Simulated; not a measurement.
# Reference phase of Pd, 1 atom

Wanted: energy, pressure and frontier levels of the defect-free cell (PBEsol, r²SCAN, HSE06 and PBE).

All numbers are computed with an electronic-structure code (PAW, plane waves).

## 1. Starting point

1 atoms (1 Pd); a = 2.742 Å, b = 2.742 Å, c = 2.742 Å, α = 60.00°, β = 60.00°, γ = 60.00°.

The runs, in order: (2) PBEsol single point at a 11×11×11 mesh, on 2 threads; (3) r²SCAN single point at a 11×11×11 mesh, on 2 threads; (4) HSE06 single point at a 11×11×11 mesh, on 2 threads; (5) PBE single point at a 11×11×11 mesh, on 2 threads.

Structure file:

```
Pd
1.0
     0.00000    1.93874    1.93874
     1.93874    0.00000    1.93874
     1.93874    1.93874    0.00000
Pd
1
Direct
  0.00000 0.00000 0.00000
```

## 2. PBEsol single point

The input, in.yaml:

```yaml
crystal:
  lattice:
    - [0.000000, 1.938745, 1.938745]
    - [1.938745, 0.000000, 1.938745]
    - [1.938745, 1.938745, 0.000000]
  atoms:
    - { symbol: Pd, position: [0.000000, 0.000000, 0.000000] }
kpoints:
  mp_grid: { grid: [11, 11, 11] }
hamiltonian:
  xc: pbesol
scf:
  occupations: { method: fermi_dirac, width: 0.1 }
output:
  forces: true
  eigenvalues: true
  stress: true
  populations: true
```

Started as:

```sh
> dft run in.yaml --threads 2 --pin off --max-ram 4750MiB --runs-dir r --events-out ev --progress --plain
```

Log, cut to the lines that bear on the results:

```text
Pseudopotentials: kind: paw
Functional definition: PBEsol
[...]
Crystal: 1 atoms, lattice volume = 14.574 Å³
Basis set: ecut = 420 eV, 283 PW (Γ), exchange–correlation on 40×40×40 points (8 copies of the dense FFT grid, shifted against one another)
Bands: 13, of which v1, the nominal top of the filled ones, is band 9 counted from 1 (8 counted from 0)
Symmetry: 48 space group operations
Space group: Fm-3m (ITA 225), of the structure as read, at distance tolerance 2.4e-5 Å
k-points: 56 of 1331
[...]
SCF iter   1: F=—  HF=-6906.672638 eV  |F-HF|=—  |Δ(HF+E_count)|=         —  Δρ=9.40e-3  dr2=1.10e-2  ethr=1.77e-3  ⟨swp⟩=4.9  Hψ=4192  notcnv=0
[...]
SCF iter   6: F=-6906.669602 eV  HF=-6906.669602 eV  |F-HF|=2.27e-11  |Δ(HF+E_count)|=  7.69e-10  Δρ=6.45e-7  dr2=3.07e-11  ethr=1.52e-11  ⟨swp⟩=1.2  Hψ=2145  notcnv=0
[...]
SCF converged after 6 iterations
Free energy (F): -6906.669602 eV
[...]
E sigma→0 (E₀):  -6906.634542 eV
Entropy (-TS):   -0.070122 eV (-70.122 meV/atom)
Fermi energy:    20.016611 eV
[...]
--- Forces (eV/Å), atoms counted from 1 ---
  atom   1  Pd     0.00000000    -0.00000000     0.00000000
[...]
--- Stress (GPa, compression-positive) ---
        0.403792       0.000000      -0.000000
       -0.000000       0.403792       0.000000
        0.000000       0.000000       0.403792
  P = ⅓ Tr σ = 0.4038 GPa (4.038 kbar)
--- Band table (eV; the first three rows and the last of 56) ---
  k-point 0: bands = ["-64.1300", "-29.6368", "-29.6368", "-29.6368", "12.6302", "17.0672", "17.0672", "17.0672", "18.7304", "18.7304", "36.9180", "41.6813", "41.6813"]
[...]
--- Löwdin populations: 1 site ---
  site symbol       q [e]
     0     Pd     17.3501
  spilling = 0.036107 (of n_electrons = 18.000000)
```

It took 0.9 s on 2 threads, shared host; peak memory 0.29 GiB.

Levels at the Fermi energy are partly filled, so no gap is read here.

## 3. r²SCAN single point

in.yaml: that of step 2 with these lines changed.

```diff
@@ -10,3 +10,3 @@
 hamiltonian:
-  xc: pbesol
+  xc: r2scan
 scf:
@@ -16,3 +16,2 @@
   eigenvalues: true
-  stress: true
   populations: true
```

Started as:

```sh
> dft run in.yaml --threads 2 --pin off --max-ram 4750MiB --runs-dir r --events-out ev --progress --plain
```

Log, cut to the lines that bear on the results:

```text
[... 1 set-up line as earlier in the session ...]
Functional definition: r2SCAN
[...]
Crystal: 1 atoms, lattice volume = 14.574 Å³
Basis set: ecut = 500 eV, 339 PW (Γ), exchange–correlation on 80×80×80 points (64 copies of the dense FFT grid, shifted against one another)
Bands: 13, of which v1, the nominal top of the filled ones, is band 9 counted from 1 (8 counted from 0)
[... 2 set-up lines as earlier in the session ...]
k-points: 56 of 1331
[...]
SCF iter   1: F=—  HF=-6985.748489 eV  |F-HF|=—  |Δ(HF+E_count)|=         —  Δρ=2.13e-2  dr2=4.95e-2  dr2_τ=9.58e-3  ethr=1.77e-3  ⟨swp⟩=5.2  Hψ=4272  notcnv=0
[...]
SCF iter   8: F=-6985.753756 eV  HF=-6985.753756 eV  |F-HF|=7.22e-9  |Δ(HF+E_count)|=   3.11e-8  Δρ=9.36e-6  dr2=1.10e-8  dr2_τ=3.74e-10  ethr=5.56e-10  ⟨swp⟩=4.2  Hψ=2318  notcnv=0
[...]
SCF converged after 8 iterations
Free energy (F): -6985.753756 eV
[...]
E sigma→0 (E₀):  -6985.721441 eV
Entropy (-TS):   -0.064630 eV (-64.630 meV/atom)
Fermi energy:    19.966488 eV
[...]
--- Forces (eV/Å), atoms counted from 1 ---
  atom   1  Pd    -0.00000000     0.00000000     0.00000000
[...]
--- Band table (eV; the first three rows and the last of 56) ---
  k-point 0: bands = ["-66.5541", "-31.2055", "-31.2055", "-31.2055", "12.6871", "16.9537", "16.9537", "16.9537", "18.5932", "18.5932", "37.6858", "42.6720", "42.6720"]
[...]
--- Löwdin populations: 1 site ---
  site symbol       q [e]
     0     Pd     17.4033
  spilling = 0.033150 (of n_electrons = 18.000000)
```

Run time: 1.5 s. Hardware: 2 threads, shared host; peak memory 0.32 GiB.

Some levels are filled in part, so no gap can be read from this run.

## 4. Single point with HSE06

in.yaml: that of step 3 with these lines changed.

```diff
@@ -10,3 +10,3 @@
 hamiltonian:
-  xc: r2scan
+  xc: hse06
 scf:
```

Started as:

```sh
> dft run in.yaml --threads 2 --pin off --max-ram 4750MiB --runs-dir r --events-out ev --progress --plain
```

Log, cut to the lines that bear on the results:

```text
[... 1 set-up line as earlier in the session ...]
Functional definition: HSE06
[...]
Crystal: 1 atoms, lattice volume = 14.574 Å³
Basis set: ecut = 420 eV, 283 PW (Γ), exchange–correlation on 40×40×40 points (8 copies of the dense FFT grid, shifted against one another)
Bands: 13, of which v1, the nominal top of the filled ones, is band 9 counted from 1 (8 counted from 0)
[... 2 set-up lines as earlier in the session ...]
k-points: 56 of 1331
[...]
SCF iter   1: F=—  HF=-6972.850650 eV  |F-HF|=—  |Δ(HF+E_count)|=         —  Δρ=2.72e-3  dr2=6.58e-4  ethr=1.77e-3  ⟨swp⟩=7.6  Hψ=3245  notcnv=0
[...]
Frozen-core exchange: fock
[...]
SCF 2 stopped early in 6 iterations: F = -6975.229991 eV  dr2 = 1.31e-6
hybrid outer 1: dexx = +9.886e-3 eV, tail = 3.59e-5 eV
[...]
hybrid SCF converged: 2 outer / 10 inner (+5 warm-up), last move |dexx| = 8.89e-7 eV, tail = 4.22e-8 eV
Stability not checked: this state was not tested for a lower state beside it, because the functional holds exact exchange (a hybrid, or Hartree-Fock), whose exchange loop this test does not read (fock_operator; see scf.lower_state_search)
Free energy (F): -6975.230300 eV
[...]
E sigma→0 (E₀):  -6975.205796 eV
Entropy (-TS):   -0.049009 eV (-49.009 meV/atom)
Fermi energy:    19.461573 eV
[...]
--- Forces (eV/Å), atoms counted from 1 ---
  atom   1  Pd     0.00000000    -0.00000000     0.00000000
[...]
--- Band table (eV; the first three rows and the last of 56) ---
  k-point 0: bands = ["-68.9647", "-33.0660", "-33.0660", "-33.0660", "11.8816", "16.0423", "16.0423", "16.0423", "17.6735", "17.6735", "37.8514", "42.8347", "42.8347"]
[...]
--- Löwdin populations: 1 site ---
  site symbol       q [e]
     0     Pd     17.4545
  spilling = 0.030304 (of n_electrons = 18.000000)
```

It took 18 s on 2 threads, shared host; peak memory 1.8 GiB.

Filled bands differ in number between k points, as in a metal.

Levels at the Fermi energy are partly filled, so no gap is read here.

## 5. PBE single point

in.yaml: that of step 4 with these lines changed.

```diff
@@ -10,3 +10,3 @@
 hamiltonian:
-  xc: hse06
+  xc: pbe
 scf:
```

Started as:

```sh
> dft run in.yaml --threads 2 --pin off --max-ram 4750MiB --runs-dir r --events-out ev --progress --plain
```

Log, cut to the lines that bear on the results:

```text
[... 1 set-up line as earlier in the session ...]
Functional definition: PBE
[...]
Crystal: 1 atoms, lattice volume = 14.574 Å³
Basis set: ecut = 420 eV, 283 PW (Γ), exchange–correlation on 40×40×40 points (8 copies of the dense FFT grid, shifted against one another)
Bands: 13, of which v1, the nominal top of the filled ones, is band 9 counted from 1 (8 counted from 0)
[... 2 set-up lines as earlier in the session ...]
k-points: 56 of 1331
[...]
SCF iter   1: F=—  HF=-6972.851381 eV  |F-HF|=—  |Δ(HF+E_count)|=         —  Δρ=4.01e-3  dr2=2.09e-3  ethr=1.77e-3  ⟨swp⟩=5.0  Hψ=4213  notcnv=0
[...]
SCF iter   6: F=-6972.851039 eV  HF=-6972.851039 eV  |F-HF|=9.09e-12  |Δ(HF+E_count)|=  3.09e-11  Δρ=3.65e-7  dr2=1.66e-11  ethr=1.52e-12  ⟨swp⟩=1.0  Hψ=2204  notcnv=0
[...]
SCF converged after 6 iterations
Free energy (F): -6972.851039 eV
[...]
E sigma→0 (E₀):  -6972.816478 eV
Entropy (-TS):   -0.069123 eV (-69.123 meV/atom)
Fermi energy:    20.182090 eV
[...]
--- Forces (eV/Å), atoms counted from 1 ---
  atom   1  Pd     0.00000000    -0.00000000     0.00000000
[...]
--- Band table (eV; the first three rows and the last of 56) ---
  k-point 0: bands = ["-64.0197", "-29.5118", "-29.5118", "-29.5118", "12.8943", "17.2479", "17.2479", "17.2479", "18.8898", "18.8898", "37.1644", "41.9331", "41.9331"]
[...]
--- Löwdin populations: 1 site ---
  site symbol       q [e]
     0     Pd     17.3649
  spilling = 0.035281 (of n_electrons = 18.000000)
```

Run time: 0.9 s. Hardware: 2 threads, shared host; peak memory 0.28 GiB.

Some levels are filled in part, so no gap can be read from this run.

## 6. What came out

```
 level                   time  energy (eV/atom)  pressure (GPa)
PBEsol  0.9 s (2 CPU threads)        -6906.6345            0.40
r²SCAN  1.5 s (2 CPU threads)        -6985.7214               -
 HSE06   18 s (2 CPU threads)        -6975.2058               -
   PBE  0.9 s (2 CPU threads)        -6972.8165               -
```

**Reading.** No level run gives a gap: levels at the Fermi energy are partly filled.
